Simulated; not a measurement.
# NbPbI: a trial structure relaxed, part 3 of 3

Where does NbPbI go from the start given, EuAgBi type (P6_3/mmc, No. 194)?

DFT PBE, scalar-relativistic, plane waves, PAW. The steps go on from the part before.

## Step 4: Second relaxation

Contents of input.yaml:

```yaml
crystal:
  lattice:
    - [5.5566805687, 0.0, 0.0]
    - [-2.7783402843, 4.8122265332, 0.0]
    - [0.0, 0.0, 6.1380600652]
  atoms:
    - { symbol: Nb, position: [0.0, 0.0, 0.0] }
    - { symbol: Nb, position: [0.0, 0.0, 0.5] }
    - { symbol: Pb, position: [0.3333333333, 0.6666666667, 0.75] }
    - { symbol: Pb, position: [0.6666666667, 0.3333333333, 0.25] }
    - { symbol: I, position: [0.3333333333, 0.6666666667, 0.25] }
    - { symbol: I, position: [0.6666666667, 0.3333333333, 0.75] }
basis:
  ecutwfc: 420
kpoints:
  mp_grid: { grid: [12, 12, 6] }
hamiltonian:
  xc: pbe
scf:
  occupations: { method: gaussian, width: 0.1 }
output:
  forces: true
  stress: true
  eigenvalues: true
  write_density: true
  write_potential: true
  elf: true
  volumetric_format: npy
relax:
  adjacent_minimum: "off"
  f_tol: 0.01
  max_steps: 80
  cell: { stress_tol: 0.05 }
```

The run is started by

```console
$ dft run input.yaml --threads 1 --pin off --max-ram 2560MiB --backend cpu --events-out ev --progress --plain --runs-dir out
```

What it wrote:

```text
Warning: RAYON_NUM_THREADS=1 ignored (pool sized by the plan → 1); use --threads N
Engine: dft, x86_64-unknown-linux-gnu
Pseudopotentials: kind: paw
Pseudopotential: Nb, paw, valence charge 13, recommended cutoff 420 eV (normal), Nb.paw
Pseudopotential: Pb, paw, valence charge 14, recommended cutoff 420 eV (normal), Pb.paw
Pseudopotential: I, paw, valence charge 17, recommended cutoff 420 eV (normal), I.paw
Functional definition: PBE
  parameter kappa = 0.804
  parameter beta = 0.06672455060314922
  exchange = pbe_x(kappa = kappa, mu = beta*pi^2/3)
  correlation = pbe_c(beta = beta)
Crystal: 6 atoms, lattice volume = 164.132 Å³
Basis set: ecut = 420 eV, 3225 PW (Γ), exchange–correlation on 80×80×90 points (8 copies of the dense FFT grid, shifted against one another)
Bands: 53, of which v1, the nominal top of the filled ones, is band 44 counted from 1 (43 counted from 0)
Symmetry: 24 space group operations
Space group: P63/mmc (ITA 194), of the structure as read, at distance tolerance 5.5e-5 Å
k-points: 76 of 864
Non-local potential: Nb, projectors of the file, l = 0: 3, l = 1: 2, l = 2: 2, l = 3: 1
Non-local potential: Pb, projectors of the file, l = 0: 2, l = 1: 2, l = 2: 2, l = 3: 2
Non-local potential: I, projectors of the file, l = 0: 2, l = 1: 2, l = 2: 2, l = 3: 2
PAW form: soft (Blöchl's): semilocal exchange-correlation on the pseudo side does not see the compensation charge
PAW one-centre angular grid: Nb, 590 points (default); XC on 64 Gauss nodes
PAW one-centre angular grid: Pb, 590 points (default); XC on 64 Gauss nodes
PAW one-centre angular grid: I, 590 points (default); XC on 64 Gauss nodes
Initial density: superposition of atomic densities (neutral atoms: chi_scale 0, normalization atom), corrected by the library's trained network
Initial wavefunctions: pseudopotential atomic-orbital guess
Functional: x = pbe(κ = 0.804, μ = 0.2195149727645171), c = pbe(β = 0.06672455060314922)
SCF iter   1: F=—  HF=-47936.710885 eV  |F-HF|=—  |Δ(HF+E_count)|=         —  Δρ=4.50e-3  dr2=3.49e-2  ethr=1.77e-3  ⟨swp⟩=7.8  Hψ=16056  notcnv=0
preconditioner: auto → Kerker (q_TF=auto, 2.459 Å⁻¹)  [metal: Δε(μ)=0.005 eV  Ē_g=10.891 eV  σ=0.100 eV  W_gap=0.03  n_scr=40 (ndim 8)  ℏωp=20.9 eV  f_vac=0.000  D(μ)=9.55/eV (n_scr^D=84)]
SCF iter   2: F=—  HF=-47936.707832 eV  |F-HF|=—  |Δ(HF+E_count)|=   3.05e-3  Δρ=2.40e-3  dr2=8.84e-3  ethr=3.97e-5  ⟨swp⟩=2.0  Hψ=6698  notcnv=0  defer=3
SCF iter   3: F=—  HF=-47936.707572 eV  |F-HF|=—  |Δ(HF+E_count)|=   2.61e-4  Δρ=5.29e-4  dr2=6.47e-4  ethr=1.00e-5  ⟨swp⟩=2.0  Hψ=4273  notcnv=0  defer=3
SCF iter   4: F=—  HF=-47936.707590 eV  |F-HF|=—  |Δ(HF+E_count)|=   1.81e-5  Δρ=1.34e-4  dr2=2.36e-5  ethr=7.35e-7  ⟨swp⟩=2.0  Hψ=5137  notcnv=0  defer=3
SCF iter   5: F=—  HF=-47936.707626 eV  |F-HF|=—  |Δ(HF+E_count)|=   3.62e-5  Δρ=2.32e-5  dr2=1.22e-6  ethr=2.68e-8  ⟨swp⟩=2.5  Hψ=6643  notcnv=0  defer=3
SCF iter   6: F=—  HF=-47936.707626 eV  |F-HF|=—  |Δ(HF+E_count)|=   7.55e-9  Δρ=6.77e-6  dr2=1.35e-7  ethr=1.14e-10  ⟨swp⟩=15.8  Hψ=33884  notcnv=0
SCF iter   7: F=-47936.707626 eV  HF=-47936.707626 eV  |F-HF|=1.01e-8  |Δ(HF+E_count)|=   6.37e-9  Δρ=2.60e-6  dr2=1.90e-8  ethr=1.14e-10  ⟨swp⟩=8.9  Hψ=24822  notcnv=0
SCF 1 converged in 7 iterations: F = -47936.707626 eV  dr2 = 1.90e-8
relax step   1: F+E_penalty+E_count = -47936.70762612 eV  Δ(F+E_penalty+E_count) = +0.000e0 eV  max|allowed force component| = 3.566e-18 eV/Å  Δτ_max = 0.0000 Å  P = +0.006 GPa  Ω = 164.132 Å³  (7 SCF iters, dr2 threshold 1.00e-7 eV, accepted)
Initial density: handed on by an earlier stage of this run
Initial wavefunctions: pseudopotential atomic-orbital guess (no wavefunctions were taken with the density)
iter 1 solved again at ethr=2.68e-7 eV; its pass at ethr=3.10e-3 eV (dr2=2.36e-4 eV) is discarded
SCF iter   1: F=—  HF=-47936.707593 eV  |F-HF|=—  |Δ(HF+E_count)|=         —  Δρ=2.92e-6  dr2=2.55e-8  ethr=2.68e-7  ⟨swp⟩=3.9  Hψ=27386  notcnv=0
eigensolver tolerance schedule: the retry pair's looser diagonalisation over-reported the residual by 9243.65 of it (diagonalisation noise at 4.00 of the residual, at the tolerance the schedule requests for it); recorded, not acted on — ethr = c·dr2/N_el stays at c = 1.0e-1
preconditioner: auto → Kerker (q_TF=auto, 2.459 Å⁻¹)  [metal: Δε(μ)=0.004 eV  Ē_g=10.906 eV  σ=0.100 eV  W_gap=0.03  n_scr=40 (ndim 8)  ℏωp=20.9 eV  f_vac=0.000  D(μ)=9.44/eV (n_scr^D=84)]
SCF iter   2: F=—  HF=-47936.707626 eV  |F-HF|=—  |Δ(HF+E_count)|=   3.35e-5  Δρ=1.61e-6  dr2=7.02e-9  ethr=2.90e-11  ⟨swp⟩=3.8  Hψ=10357  notcnv=0
SCF iter   3: F=—  HF=-47936.707626 eV  |F-HF|=—  |Δ(HF+E_count)|=  4.00e-10  Δρ=7.66e-7  dr2=1.95e-9  ethr=7.98e-12  ⟨swp⟩=1.1  Hψ=4032  notcnv=0
SCF iter   4: F=—  HF=-47936.707626 eV  |F-HF|=—  |Δ(HF+E_count)|=  1.16e-10  Δρ=2.38e-7  dr2=8.87e-11  ethr=2.21e-12  ⟨swp⟩=2.0  Hψ=4714  notcnv=0
iter 5 did not close the SCF: its close was put off for the readings that it lacked (scf_convergence_deferred on its scf_iter line)
SCF iter   5: F=-47936.707626 eV  HF=-47936.707626 eV  |F-HF|=7.28e-12  |Δ(HF+E_count)|=  7.28e-12  Δρ=8.26e-8  dr2=8.12e-12  ethr=1.00e-12  ⟨swp⟩=1.0  Hψ=4028  notcnv=0
iter 6 did not close the SCF: its close was put off for the readings that it lacked (scf_convergence_deferred on its scf_iter line)
SCF iter   6: F=-47936.707626 eV  HF=-47936.707626 eV  |F-HF|=7.28e-12  |Δ(HF+E_count)|=    0.00e0  Δρ=1.26e-8  dr2=3.45e-13  ethr=1.00e-12  ⟨swp⟩=1.0  Hψ=4028  notcnv=0
iter 7 did not close the SCF: its close was put off for the readings that it lacked (scf_convergence_deferred on its scf_iter line)
SCF iter   7: F=-47936.707626 eV  HF=-47936.707626 eV  |F-HF|=2.18e-11  |Δ(HF+E_count)|=  1.46e-11  Δρ=5.50e-9  dr2=3.24e-14  ethr=1.00e-12  ⟨swp⟩=1.0  Hψ=4028  notcnv=0
iter 8 did not close the SCF: its close was put off for the readings that it lacked (scf_convergence_deferred on its scf_iter line)
SCF iter   8: F=-47936.707626 eV  HF=-47936.707626 eV  |F-HF|=7.28e-12  |Δ(HF+E_count)|=  7.28e-12  Δρ=1.31e-9  dr2=2.85e-15  ethr=1.00e-12  ⟨swp⟩=1.0  Hψ=4028  notcnv=0
SCF iter   9: F=-47936.707626 eV  HF=-47936.707626 eV  |F-HF|=2.18e-11  |Δ(HF+E_count)|=    0.00e0  Δρ=3.15e-10  dr2=1.23e-16  ethr=1.00e-12  ⟨swp⟩=5.1  Hψ=14607  notcnv=0
SCF 2 converged in 9 iterations: F = -47936.707626 eV  dr2 = 1.23e-16
relax step   2: F+E_penalty+E_count = -47936.70762613 eV  Δ(F+E_penalty+E_count) = -8.484e-9 eV  max|allowed force component| = 5.301e-18 eV/Å  Δτ_max = 0.0000 Å  P = +0.006 GPa  Ω = 164.132 Å³  stress off target by 9.06e-3 GPa  SCF on the basis re-selected at this cell (its energy is not comparable with the rows above)  (9 SCF iters)
basis re-selected at this cell: Δ(F+E_penalty+E_count) = -8.484e-9 eV, ΔP = -0.000 GPa vs the last step (what re-selecting the basis moved, of the pressure what is left beyond the Pulay correction that the steps carried, after the strain that the cell walked since its last selection, with what the two solves' SCF thresholds leave and, on support functions, any second-order correction that the steps lacked; it is no measure of the basis error at this ecutwfc). This SCF's stress stands 9.06e-3 GPa from its target on what of the cell is left free (relax.cell.stress_tol is 5.00e-2 GPa) and its largest allowed force component is 5.30e-18 eV/Å (relax.f_tol is 1.00e-2 eV/Å): within both
SCF converged after 9 iterations
Free energy (F): -47936.707626 eV
Harris-Foulkes:  -47936.707626 eV  (|F-HF|=2.18e-11)
Internal energy: -47936.660411 eV  (E = F + TS)
E sigma→0 (E₀):  -47936.684019 eV
Entropy (-TS):   -0.047215 eV (-7.869 meV/atom)
Fermi energy:    12.587285 eV
--- Per-component energies (eV) ---
  E_band       = -943.261192
  E_kinetic    = 1736.753334
  E_local      = -6933.898558  (includes V_loc(G=0)·N_el)
  E_nonlocal   = 759.775927
  E_hartree    = 3072.658936
  E_xc         = -1044.145243
  E_vxc        = -941.913177  (∫ρ·V_xc dr)
  E_paw        = -36586.389060  (= ΣΔE_a)
  E_vpaw       = -1709.296662  (= ΣTr[D̂ρ^β])
  E_aug_tail   = 0.000073  (compensation charges beyond the density's cutoff)
  E_ewald      = -8941.415819
  E_smearing   = -0.047215  (= −TS)
  E_closure    = -0.000000  (closes the sum)
  Σ components = -47936.707626   (vs F -47936.707626, Δ=0.00e0)
--- Forces (eV/Å), atoms counted from 1 ---
  atom   1  Nb     0.00000000    -0.00000000    -0.00000000
  atom   2  Nb     0.00000000    -0.00000000     0.00000000
  atom   3  Pb    -0.00000000    -0.00000000    -0.00000000
  atom   4  Pb     0.00000000     0.00000000     0.00000000
  atom   5  I      0.00000000    -0.00000000    -0.00000000
  atom   6  I     -0.00000000     0.00000000     0.00000000
  max |Σ_I F_I| component: 2.89e-18 eV/Å
--- Stress (GPa, compression-positive) ---
        0.009063      -0.000000       0.000000
       -0.000000       0.009063       0.000000
        0.000000       0.000000      -0.000423
  P = ⅓ Tr σ = 0.0059 GPa (0.059 kbar)
--- Band table (eV; the first three rows and the last of 76) ---
  k-point 0: bands = ["-43.0292", "-42.9858", "-34.3835", "-34.3834", "-34.3748", "-34.3748", "-34.3744", "-34.3744", "-34.3731", "-34.3731", "-34.3731", "-34.3731", "-19.1395", "-19.1386", "-19.1386", "-19.0889", "-19.0889", "-18.6797", "-4.8280", "-4.6735", "-4.6028", "-4.6028", "-4.5690", "-4.5690", "-4.5326", "-4.5326", "-4.5294", "-4.5294", "-2.6690", "-1.5401", "4.1377", "4.9165", "5.6302", "6.7812", "6.7812", "7.8863", "8.2495", "8.2495", "10.2152", "10.3674", "10.3674", "11.7220", "11.7220", "12.1780", "12.1780", "13.4159", "13.4159", "13.4278", "14.1128", "14.1569", "14.1569", "15.8295", "16.1549"]
  k-point 1: bands = ["-43.0263", "-42.9887", "-34.3835", "-34.3834", "-34.3747", "-34.3747", "-34.3745", "-34.3745", "-34.3731", "-34.3731", "-34.3731", "-34.3731", "-19.1353", "-19.1353", "-19.1097", "-19.0922", "-19.0922", "-18.7115", "-4.8068", "-4.6692", "-4.6018", "-4.6018", "-4.5733", "-4.5733", "-4.5307", "-4.5307", "-4.5287", "-4.5287", "-2.6224", "-1.6427", "3.8177", "4.5676", "6.3550", "6.8691", "6.8691", "8.1471", "8.1471", "8.4639", "10.4243", "10.4243", "10.4484", "11.3652", "11.3652", "12.5769", "12.5769", "13.2735", "13.3759", "13.3759", "13.9629", "14.1350", "14.1350", "14.9879", "15.3889"]
  k-point 2: bands = ["-43.0184", "-42.9967", "-34.3835", "-34.3834", "-34.3747", "-34.3747", "-34.3745", "-34.3745", "-34.3731", "-34.3731", "-34.3731", "-34.3731", "-19.1262", "-19.1262", "-19.1014", "-19.1014", "-19.0274", "-18.7976", "-4.7547", "-4.6707", "-4.5985", "-4.5985", "-4.5826", "-4.5826", "-4.5277", "-4.5277", "-4.5272", "-4.5272", "-2.4730", "-1.9053", "3.5439", "3.9966", "7.1179", "7.1179", "7.7682", "7.8616", "7.8616", "9.4858", "10.5747", "10.5747", "11.0122", "11.0122", "11.1427", "12.5024", "12.9507", "12.9507", "13.2615", "13.2615", "13.4202", "13.5848", "14.1965", "14.1965", "14.6927"]
  k-point 75: bands = ["-43.0075", "-43.0075", "-34.3834", "-34.3834", "-34.3746", "-34.3746", "-34.3746", "-34.3746", "-34.3731", "-34.3731", "-34.3731", "-34.3731", "-19.1144", "-19.1144", "-19.1144", "-19.1144", "-18.9133", "-18.9133", "-4.6821", "-4.6821", "-4.5893", "-4.5893", "-4.5877", "-4.5877", "-4.5600", "-4.5600", "-4.5233", "-4.5233", "-2.0148", "-2.0148", "2.8180", "2.8180", "6.6317", "6.6317", "8.3680", "8.3680", "10.0478", "10.0478", "11.0283", "11.0283", "11.8899", "11.8899", "12.1756", "12.1756", "12.7063", "12.7063", "12.8744", "12.8744", "13.0056", "13.0056", "13.1647", "13.1647", "14.9329"]
--- Relaxed structure (1 steps of the walk, 1 accepted, 1 SCFs on fresh bases) ---
  F+E_penalty+E_count = -47936.70762613 eV   max|allowed force component| = 5.301e-18 eV/Å   (the final SCF, on the basis selected at the relaxed cell)
  cell:  # Å, volume = 164.1318 Å³
    - [5.556680568694479, -2.886739286958839e-11, 0.0]
    - [-2.7783402843222396, 4.8122265332192145, 0.0]
    - [0.0, 0.0, 6.1380600652]
  atoms:
    - { symbol: Nb, position: [0.0, 0.0, 0.0] }
    - { symbol: Nb, position: [0.0, 0.0, 0.5000000000000001] }
    - { symbol: Pb, position: [0.3333333333333333, 0.6666666666666666, 0.7500000000000002] }
    - { symbol: Pb, position: [0.6666666666666667, 0.33333333333333337, 0.25000000000000006] }
    - { symbol: I, position: [0.3333333333333333, 0.6666666666666666, 0.25000000000000006] }
    - { symbol: I, position: [0.6666666666666667, 0.33333333333333337, 0.7500000000000002] }
```

Run time: 25 s. Hardware: 1 thread of AMD EPYC 9R45 (Zen 5), shared host; peak memory 0.79 GiB.

The steps of the relaxation:

| step | energy from step 1 (eV/cell) | largest force component (eV/Å) | pressure (GPa) | volume (Å³) |
| --- | --- | --- | --- | --- |
| 1 | 0.0000 | 0.0000 | 0.01 | 164.13 |
| 2 | 0.0000 | 0.0000 | 0.01 | 164.13 |

Step 1 is the start. Step 2 repeats the geometry before it on a plane-wave basis chosen anew for that cell, so its energy need not be comparable with the rows above.

|  | before | after | change |
| --- | --- | --- | --- |
| a (Å) | 5.557 | 5.557 | 0.0 % |
| b (Å) | 5.557 | 5.557 | 0.0 % |
| c (Å) | 6.138 | 6.138 | 0.0 % |
| volume (Å³/atom) | 27.36 | 27.36 | 0.0 % |
| shortest distance (Å) | 3.069 | 3.069 | 0.0 % |
| space group (0.01 Å) | P6_3/mmc | P6_3/mmc | same |

Forces and stress were held to the start's 24 operations: a distortion of lower symmetry was not tested.

Density in a lattice plane of the grid's cell (edges 5.56 and 6.14 Å, at 0.333 of the third edge), which holds Pb and I.

Ten even steps from '0' (0.07 e/Å³) to '9' (17.57 e/Å³):
```
0000000000000000000000
0000000000000000000000
0000000000000012100000
0000000000001367410000
0000000000001599620000
0000000000001367410000
0000000000000011100000
0000000000000000000000
0000000000000000000000
0000000000000000000000
0000000000000000000000
0000000000000000000000
0000000000000111100000
0000000000001233210000
0000000000001345310000
0000000000001233210000
0000000000000111100000
0000000000000000000000
0000000000000000000000
0000000000000000000000
```
Columns run along the first of these edges and rows up along the second, over one cell in 22 and 20 even steps from the bottom left corner. Atoms in the plane (fractional): Pb at (0.67, 0.25), I at (0.67, 0.75).

ELF in the same plane.

Values, 12 rows by 10 columns:
```
0.16 0.24 0.26 0.19 0.20 0.55 0.63 0.63 0.61 0.30
0.19 0.31 0.33 0.22 0.34 0.64 0.50 0.43 0.62 0.52
0.20 0.33 0.36 0.23 0.40 0.63 0.24 0.32 0.56 0.57
0.19 0.31 0.33 0.22 0.34 0.64 0.49 0.42 0.62 0.52
0.16 0.24 0.26 0.19 0.20 0.56 0.64 0.63 0.62 0.29
0.15 0.18 0.19 0.17 0.15 0.20 0.27 0.28 0.23 0.15
0.16 0.17 0.17 0.17 0.18 0.27 0.34 0.35 0.30 0.21
0.19 0.25 0.27 0.21 0.24 0.38 0.26 0.18 0.40 0.29
0.20 0.30 0.33 0.23 0.26 0.41 0.05 0.01 0.34 0.31
0.19 0.25 0.27 0.21 0.24 0.38 0.26 0.19 0.40 0.30
0.16 0.17 0.18 0.17 0.18 0.27 0.34 0.35 0.30 0.21
0.15 0.18 0.19 0.17 0.14 0.18 0.25 0.26 0.21 0.15
```
Columns run along the first of these edges and rows up along the second, over one cell in 10 and 12 even steps from the bottom left corner. Atoms in the plane (fractional): Pb at (0.67, 0.25), I at (0.67, 0.75).

Both are smooth fields of the valence electrons: close to the nuclei they are not physical.

Maxima of ELF outside the ion cores: 0.66 beside I, off the lines to its neighbours, 1.2 Å from I.

## Step 5: Changing settings: pseudopotentials.kind nc, pseudopotentials.accuracy standard, occupations.method tetrahedron_uncorrected, mixing.algorithm anderson, mixing.beta 0.05, mixing.ndim 4, width left out

Edit input.yaml of step 4 so:

```diff
@@ -18,16 +18,9 @@
   xc: pbe
+  pseudopotentials: { kind: nc, accuracy: standard }
 scf:
-  occupations: { method: gaussian, width: 0.1 }
+  occupations: { method: tetrahedron_uncorrected }
+  mixing: { algorithm: anderson, beta: 0.05, ndim: 4 }
 output:
   forces: true
+  eigenvalues: true
   stress: true
-  eigenvalues: true
-  write_density: true
-  write_potential: true
-  elf: true
-  volumetric_format: npy
-relax:
-  adjacent_minimum: "off"
-  f_tol: 0.01
-  max_steps: 80
-  cell: { stress_tol: 0.05 }
```

The run is started by

```console
$ dft run input.yaml --threads 1 --pin off --max-ram 2560MiB --backend cpu --events-out ev --progress --plain --runs-dir out
```

What it wrote, cut to the lines that bear on the results:

```text
Warning: basis.ecutwfc = 420 eV is below the records' recommended 1115.666836 eV, and the density's cutoff is lower with it unless basis.ecutrho_ratio is high enough to keep the records' density cutoff: compare with a run at a higher cutoff
Warning: RAYON_NUM_THREADS=1 ignored (pool sized by the plan → 1); use --threads N
[...]
Pseudopotentials: kind: nc
Pseudopotential: Nb, nc, valence charge 13, recommended cutoff 1115.666836 eV (normal), Nb.nc.paw (PseudoDojo's, or run here from an input of PseudoDojo's; its table is named by hamiltonian.pseudopotentials.accuracy)
[...]
--- Forces (eV/Å), atoms counted from 1 ---
  atom   1  Nb    -0.00000000     0.00000000    -0.00000000
  atom   2  Nb    -0.00000000     0.00000000    -0.00000000
  atom   3  Pb     0.00000000     0.00000000    -0.00000000
  atom   4  Pb     0.00000000     0.00000000     0.00000000
  atom   5  I      0.00000000     0.00000000    -0.00000000
  atom   6  I     -0.00000000    -0.00000000     0.00000000
[...]
--- Stress (GPa, compression-positive) ---
       -0.218943       0.000000       0.000000
       -0.000000      -0.218943       0.000000
        0.000000       0.000000      -0.096911
  P = ⅓ Tr σ = -0.1783 GPa (-1.783 kbar)
--- Band table (eV; the first three rows and the last of 76) ---
[...]
```

Wall time 17 s (1 thread of AMD EPYC 9R45 (Zen 5), shared host); peak memory 0.56 GiB.

| run | ending | energy change | pressure (GPa) | gap (eV) | force (eV/Å) | cycles | time |
| --- | --- | --- | --- | --- | --- | --- | --- |
| step 4 | converged | - | 0.0 | 0.00 | 0.00 | - | 25 s |
| variant | converged | not comparable | -0.2 | 0.00 | 0.00 | 35 | 17 s |

After a change of potentials the difference of the totals has no physical meaning; pressure, gap, moments and forces, where computed, barely move. The cutoff is far under what these potentials recommend, so these values carry a basis error that can be large.

## Step 6: Results

What follows sums up all 3 parts. Changes of volume or cell count from the first structure of part 1.

Formation energies count from the elements, computed with the same settings in runs not shown here.

```
                          quantity                                                                       value
                              cell  a = 5.557 Å, b = 5.557 Å, c = 6.138 Å, α = 90.00°, β = 90.00°, γ = 120.00°
                       space group                                                          P6_3/mmc (No. 194)
                            volume                                                               27.36 Å³/atom
                   gap on the mesh                                                                none (metal)
formation energy from the elements                                                              +1.088 eV/atom
```

**Reading.** The space group stayed P6_3/mmc, and from the first guess the volume went from 30.05 to 27.36 Å³/atom. The formation energy of +1.09 eV/atom is positive, so the elements lie lower than this structure; another structure of the compound can lie lower. The runs treat I, Pb without spin-orbit coupling.
